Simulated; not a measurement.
# Alloy of ZnO and CdO (90 of 96 Zn sites exchanged), 192 atoms, part 2 of 2

PAW. The steps go on from the part before.

**3. HSE06 on the final geometry**

File in.yaml:

```yaml
crystal:
  lattice:
    - [14.340496, 0.000000, 0.000000]
    - [0.000000, 18.685723, 0.000000]
    - [0.000000, 0.000000, 11.304451]
  atoms:
    - { symbol: Cd, position: [0.123760, 0.055350, 0.248893] }
    - { symbol: Cd, position: [0.124481, 0.056321, 0.744071] }
    - { symbol: Cd, position: [0.995971, 0.222199, 0.246881] }
    - { symbol: Cd, position: [0.997838, 0.222444, 0.746149] }
    - { symbol: Cd, position: [0.376709, 0.052355, 0.242998] }
    - { symbol: Cd, position: [0.379161, 0.053050, 0.752402] }
    - { symbol: Cd, position: [0.250075, 0.221289, 0.246361] }
    - { symbol: Cd, position: [0.250654, 0.220791, 0.747992] }
    - { symbol: Cd, position: [0.124936, 0.389233, 0.247474] }
    - { symbol: Cd, position: [0.125515, 0.388675, 0.747410] }
    - { symbol: Cd, position: [0.001827, 0.556985, 0.246122] }
    - { symbol: Cd, position: [0.000818, 0.555616, 0.748049] }
    - { symbol: Cd, position: [0.628787, 0.059120, 0.242998] }
    - { symbol: Cd, position: [0.502523, 0.219712, 0.247758] }
    - { symbol: Cd, position: [0.502791, 0.218662, 0.745911] }
    - { symbol: Cd, position: [0.374195, 0.389544, 0.246936] }
    - { symbol: Cd, position: [0.375130, 0.387376, 0.747123] }
    - { symbol: Cd, position: [0.248659, 0.560109, 0.246141] }
    - { symbol: Cd, position: [0.250357, 0.557360, 0.748081] }
    - { symbol: Cd, position: [0.125700, 0.723283, 0.746548] }
    - { symbol: Cd, position: [0.000787, 0.888140, 0.246572] }
    - { symbol: Cd, position: [0.999525, 0.889004, 0.747596] }
    - { symbol: Cd, position: [0.869501, 0.058686, 0.241275] }
    - { symbol: Cd, position: [0.867967, 0.057100, 0.753192] }
    - { symbol: Cd, position: [0.747655, 0.216684, 0.749901] }
    - { symbol: Cd, position: [0.627036, 0.384270, 0.245660] }
    - { symbol: Cd, position: [0.625392, 0.385520, 0.746959] }
    - { symbol: Cd, position: [0.500641, 0.554581, 0.245145] }
    - { symbol: Cd, position: [0.500341, 0.555179, 0.747945] }
    - { symbol: Cd, position: [0.374369, 0.724295, 0.252497] }
    - { symbol: Cd, position: [0.377970, 0.725861, 0.741542] }
    - { symbol: Cd, position: [0.250383, 0.886942, 0.239863] }
    - { symbol: Cd, position: [0.252538, 0.889030, 0.753914] }
    - { symbol: Cd, position: [0.873303, 0.386066, 0.246103] }
    - { symbol: Cd, position: [0.873670, 0.385533, 0.746870] }
    - { symbol: Cd, position: [0.749792, 0.555890, 0.246920] }
    - { symbol: Cd, position: [0.749249, 0.555914, 0.746750] }
    - { symbol: Cd, position: [0.622593, 0.724795, 0.252050] }
    - { symbol: Cd, position: [0.622526, 0.724923, 0.743599] }
    - { symbol: Cd, position: [0.500901, 0.890651, 0.248884] }
    - { symbol: Cd, position: [0.501066, 0.891741, 0.748512] }
    - { symbol: Cd, position: [0.878573, 0.723138, 0.246604] }
    - { symbol: Cd, position: [0.874585, 0.724466, 0.748082] }
    - { symbol: Cd, position: [0.748564, 0.890516, 0.248343] }
    - { symbol: Cd, position: [0.747740, 0.892473, 0.747087] }
    - { symbol: Cd, position: [0.997971, 0.110389, 0.497499] }
    - { symbol: Cd, position: [0.996092, 0.110372, 0.995465] }
    - { symbol: Cd, position: [0.253384, 0.108884, 0.496658] }
    - { symbol: Cd, position: [0.252438, 0.106705, 0.997091] }
    - { symbol: Cd, position: [0.125281, 0.277375, 0.496643] }
    - { symbol: Cd, position: [0.125229, 0.275965, 0.997076] }
    - { symbol: Cd, position: [0.998941, 0.443970, 0.497713] }
    - { symbol: Cd, position: [0.998645, 0.443203, 0.996479] }
    - { symbol: Cd, position: [0.501511, 0.107670, 0.505075] }
    - { symbol: Cd, position: [0.503517, 0.106514, 0.990842] }
    - { symbol: Cd, position: [0.376051, 0.276946, 0.496486] }
    - { symbol: Cd, position: [0.376085, 0.276226, 0.997988] }
    - { symbol: Cd, position: [0.250828, 0.447012, 0.497039] }
    - { symbol: Cd, position: [0.250067, 0.445820, 0.997265] }
    - { symbol: Cd, position: [0.125096, 0.613581, 0.493307] }
    - { symbol: Cd, position: [0.124894, 0.614880, 0.002144] }
    - { symbol: Cd, position: [0.001956, 0.777078, 0.492472] }
    - { symbol: Cd, position: [0.001795, 0.779168, 0.003130] }
    - { symbol: Cd, position: [0.746782, 0.109815, 0.496947] }
    - { symbol: Cd, position: [0.628144, 0.274468, 0.490709] }
    - { symbol: Cd, position: [0.627339, 0.271860, 0.001804] }
    - { symbol: Cd, position: [0.501104, 0.444103, 0.497132] }
    - { symbol: Cd, position: [0.501732, 0.442809, 0.996155] }
    - { symbol: Cd, position: [0.378211, 0.615073, 0.497007] }
    - { symbol: Cd, position: [0.376361, 0.613993, 0.996179] }
    - { symbol: Cd, position: [0.252025, 0.777826, 0.492487] }
    - { symbol: Cd, position: [0.251879, 0.779427, 0.002044] }
    - { symbol: Cd, position: [0.126973, 0.943200, 0.498582] }
    - { symbol: Cd, position: [0.128697, 0.944859, 0.994732] }
    - { symbol: Cd, position: [0.869793, 0.275201, 0.491183] }
    - { symbol: Cd, position: [0.870033, 0.273444, 0.001665] }
    - { symbol: Cd, position: [0.748961, 0.445431, 0.497175] }
    - { symbol: Cd, position: [0.749123, 0.443891, 0.995719] }
    - { symbol: Cd, position: [0.622853, 0.615012, 0.496279] }
    - { symbol: Cd, position: [0.624497, 0.614328, 0.997534] }
    - { symbol: Cd, position: [0.498502, 0.783727, 0.996654] }
    - { symbol: Cd, position: [0.377169, 0.940626, 0.495005] }
    - { symbol: Cd, position: [0.874882, 0.611768, 0.498381] }
    - { symbol: Cd, position: [0.875024, 0.611772, 0.996047] }
    - { symbol: Cd, position: [0.746654, 0.778651, 0.496614] }
    - { symbol: Cd, position: [0.748777, 0.779172, 0.998872] }
    - { symbol: Cd, position: [0.622087, 0.944305, 0.504147] }
    - { symbol: Cd, position: [0.622621, 0.949720, 0.992775] }
    - { symbol: Cd, position: [0.874954, 0.945680, 0.497105] }
    - { symbol: Cd, position: [0.872978, 0.946896, 0.997049] }
    - { symbol: Zn, position: [0.627762, 0.056419, 0.754144] }
    - { symbol: Zn, position: [0.125746, 0.723197, 0.249890] }
    - { symbol: Zn, position: [0.749501, 0.218777, 0.243872] }
    - { symbol: Zn, position: [0.747590, 0.111668, 0.998824] }
    - { symbol: Zn, position: [0.500506, 0.780198, 0.499564] }
    - { symbol: Zn, position: [0.376421, 0.943935, 0.000708] }
    - { symbol: O, position: [0.999109, 0.111077, 0.189931] }
    - { symbol: O, position: [0.995400, 0.109985, 0.692996] }
    - { symbol: O, position: [0.250551, 0.109675, 0.191681] }
    - { symbol: O, position: [0.254322, 0.109098, 0.692276] }
    - { symbol: O, position: [0.123138, 0.277479, 0.192281] }
    - { symbol: O, position: [0.125088, 0.276883, 0.691901] }
    - { symbol: O, position: [0.998250, 0.444710, 0.191790] }
    - { symbol: O, position: [0.998497, 0.443737, 0.692947] }
    - { symbol: O, position: [0.500212, 0.109924, 0.184733] }
    - { symbol: O, position: [0.511424, 0.104244, 0.701337] }
    - { symbol: O, position: [0.377164, 0.277440, 0.193103] }
    - { symbol: O, position: [0.377281, 0.275618, 0.691672] }
    - { symbol: O, position: [0.249263, 0.447803, 0.192483] }
    - { symbol: O, position: [0.250712, 0.445553, 0.692167] }
    - { symbol: O, position: [0.124039, 0.621923, 0.197621] }
    - { symbol: O, position: [0.124891, 0.612223, 0.687924] }
    - { symbol: O, position: [0.011534, 0.774035, 0.198380] }
    - { symbol: O, position: [0.000366, 0.778331, 0.687127] }
    - { symbol: O, position: [0.748682, 0.120207, 0.175636] }
    - { symbol: O, position: [0.738153, 0.105556, 0.690230] }
    - { symbol: O, position: [0.635080, 0.270843, 0.196944] }
    - { symbol: O, position: [0.626656, 0.275293, 0.685427] }
    - { symbol: O, position: [0.502343, 0.442622, 0.191040] }
    - { symbol: O, position: [0.500966, 0.443751, 0.692194] }
    - { symbol: O, position: [0.376434, 0.613582, 0.191156] }
    - { symbol: O, position: [0.376162, 0.613098, 0.691811] }
    - { symbol: O, position: [0.240909, 0.771983, 0.197098] }
    - { symbol: O, position: [0.249964, 0.779491, 0.687042] }
    - { symbol: O, position: [0.125141, 0.944636, 0.188816] }
    - { symbol: O, position: [0.126878, 0.943658, 0.693675] }
    - { symbol: O, position: [0.862858, 0.272435, 0.196949] }
    - { symbol: O, position: [0.870000, 0.274565, 0.686471] }
    - { symbol: O, position: [0.749505, 0.444617, 0.190301] }
    - { symbol: O, position: [0.749525, 0.444243, 0.692171] }
    - { symbol: O, position: [0.625017, 0.613855, 0.192378] }
    - { symbol: O, position: [0.624458, 0.612947, 0.691083] }
    - { symbol: O, position: [0.498171, 0.779625, 0.189444] }
    - { symbol: O, position: [0.501182, 0.782951, 0.675857] }
    - { symbol: O, position: [0.375646, 0.941922, 0.176452] }
    - { symbol: O, position: [0.374915, 0.944029, 0.687509] }
    - { symbol: O, position: [0.875273, 0.611799, 0.190536] }
    - { symbol: O, position: [0.875215, 0.612481, 0.693312] }
    - { symbol: O, position: [0.750667, 0.778200, 0.194124] }
    - { symbol: O, position: [0.749344, 0.780951, 0.691560] }
    - { symbol: O, position: [0.624797, 0.947105, 0.187359] }
    - { symbol: O, position: [0.623972, 0.955617, 0.700076] }
    - { symbol: O, position: [0.875251, 0.945331, 0.191834] }
    - { symbol: O, position: [0.875088, 0.946539, 0.692377] }
    - { symbol: O, position: [0.124974, 0.055202, 0.444004] }
    - { symbol: O, position: [0.122934, 0.056230, 0.938847] }
    - { symbol: O, position: [0.999229, 0.221986, 0.441500] }
    - { symbol: O, position: [0.997960, 0.222373, 0.940888] }
    - { symbol: O, position: [0.378228, 0.052320, 0.438193] }
    - { symbol: O, position: [0.376998, 0.044893, 0.947831] }
    - { symbol: O, position: [0.250426, 0.220601, 0.441285] }
    - { symbol: O, position: [0.250921, 0.218906, 0.942877] }
    - { symbol: O, position: [0.125872, 0.389370, 0.442286] }
    - { symbol: O, position: [0.125519, 0.387943, 0.942266] }
    - { symbol: O, position: [0.999960, 0.555509, 0.441096] }
    - { symbol: O, position: [0.001914, 0.555638, 0.943392] }
    - { symbol: O, position: [0.623558, 0.052910, 0.435516] }
    - { symbol: O, position: [0.637534, 0.061073, 0.931007] }
    - { symbol: O, position: [0.500222, 0.218229, 0.442823] }
    - { symbol: O, position: [0.500396, 0.219298, 0.940636] }
    - { symbol: O, position: [0.374862, 0.388554, 0.441707] }
    - { symbol: O, position: [0.374541, 0.387904, 0.942056] }
    - { symbol: O, position: [0.252707, 0.558596, 0.441025] }
    - { symbol: O, position: [0.249379, 0.557835, 0.943267] }
    - { symbol: O, position: [0.127368, 0.723332, 0.425812] }
    - { symbol: O, position: [0.126753, 0.725275, 0.939824] }
    - { symbol: O, position: [0.000061, 0.889365, 0.441195] }
    - { symbol: O, position: [0.999781, 0.890468, 0.943190] }
    - { symbol: O, position: [0.872666, 0.056208, 0.435981] }
    - { symbol: O, position: [0.862041, 0.060524, 0.948834] }
    - { symbol: O, position: [0.749396, 0.217388, 0.419713] }
    - { symbol: O, position: [0.749432, 0.211510, 0.942878] }
    - { symbol: O, position: [0.625490, 0.386926, 0.440376] }
    - { symbol: O, position: [0.625804, 0.383251, 0.942320] }
    - { symbol: O, position: [0.500381, 0.555277, 0.439924] }
    - { symbol: O, position: [0.500695, 0.554905, 0.942869] }
    - { symbol: O, position: [0.387136, 0.728630, 0.447805] }
    - { symbol: O, position: [0.375927, 0.724894, 0.936423] }
    - { symbol: O, position: [0.250798, 0.888761, 0.433970] }
    - { symbol: O, position: [0.262015, 0.892883, 0.949617] }
    - { symbol: O, position: [0.873632, 0.387905, 0.441015] }
    - { symbol: O, position: [0.873772, 0.384877, 0.942320] }
    - { symbol: O, position: [0.747952, 0.557302, 0.442135] }
    - { symbol: O, position: [0.748786, 0.555763, 0.941746] }
    - { symbol: O, position: [0.613580, 0.728361, 0.447558] }
    - { symbol: O, position: [0.622268, 0.725468, 0.938412] }
    - { symbol: O, position: [0.502345, 0.880413, 0.443988] }
    - { symbol: O, position: [0.491246, 0.896455, 0.943583] }
    - { symbol: O, position: [0.872844, 0.723152, 0.441443] }
    - { symbol: O, position: [0.875906, 0.724203, 0.943536] }
    - { symbol: O, position: [0.748025, 0.890459, 0.443138] }
    - { symbol: O, position: [0.747269, 0.890311, 0.941736] }
kpoints:
  mp_grid: { grid: [1, 1, 1] }
hamiltonian:
  xc: hse06
scf:
  occupations: { method: fermi_dirac, width: 0.01 }
output:
  forces: true
  eigenvalues: true
  populations: true
  eigenstates: { kpoints: [[0, 0, 0]], e_range: [-6.0, 6.0], localisation: true }
```

On the command line:

```console
$ dft run in.yaml --threads 8 --pin off --max-ram 118750MiB --runs-dir r --events-out ev --progress --plain --backend cuda --devices 0, --max-vram 170GiB
```

The log of this run was not kept. Its report gave:

| item | value |
| --- | --- |
| plane waves | 59213 |
| k points | 1 |
| bands | 1469 |
| electrons | 2448 |
| SCF iterations | 50 |
| outer exchange loops | 3 |
| free energy (eV) | -817554.7636 |
| E at zero smearing (eV) | -817554.7636 |
| Fermi energy (eV) | 8.653 |
| largest force (eV/Å) | 0.168 on atom 158 |

Run time: 6.2 min. Hardware: 1 × NVIDIA GB200 with 8 threads of Arm Neoverse-V2, shared host; peak host memory 17 GiB.

The semilocal start had a very small gap; under exact exchange a lower state may exist.

Top filled level 8.069 eV, lowest empty level 9.230 eV: 1.16 eV apart at the Γ point alone.

Frontier states and how far they spread:

| level (eV) | spin | filling | atoms sharing it | main element | its share | largest atom |
| --- | --- | --- | --- | --- | --- | --- |
| -0.31 | both | 2.00 | 93.3 | O | 0.82 | – |
| -0.30 | both | 2.00 | 86.3 | O | 0.81 | – |
| -0.20 | both | 2.00 | 95.1 | O | 0.80 | – |
| -0.19 | both | 2.00 | 92.5 | O | 0.80 | – |
| -0.15 | both | 2.00 | 130.7 | O | 0.82 | – |
| 0.00 | both | 2.00 | 140.9 | O | 0.80 | – |
| 0.00 | both | 2.00 | 139.1 | O | 0.80 | – |
| 1.16 | both | 0.00 | 186.9 | Cd | 0.55 | – |

On these atoms HSE06 leaves forces up to 0.17 eV/Å (on O158), as they were relaxed at another level of theory (and may have been on other k points).

**4. Summary of results**

What follows sums up all 2 parts. Changes of volume or cell count from the first structure of part 1.

```
             level           time   k points  top filled to lowest empty (eV)
PBEsol, relaxation     11 s (GPU)  (½, ½, ½)                             1.68
             HSE06  6.2 min (GPU)          Γ                             1.16
```

| quantity | value |
| --- | --- |
| relaxation | 5 recorded steps, 4.76 eV gained |
| largest shift | 0.27 Å (O171) |
| relaxed cell | a = 14.340 Å, b = 18.686 Å, c = 11.304 Å, α = 90.00°, β = 90.00°, γ = 90.00° |
| mean bonds | Cd–O 2.188, O–Zn 1.984 Å |

**Reading.** Relaxation gains 4.76 eV, with shifts up to 0.27 Å (O171), while the volume changes by -0.2 %. The mean lengths of the listed bonds run from O–Zn 1.98 Å to Cd–O 2.19 Å. The relaxation ran on other k points, so part of any difference from the later rows can come from the mesh. With one k point the spacing samples only the states that fold onto it, so it can exceed the gap over the zone.
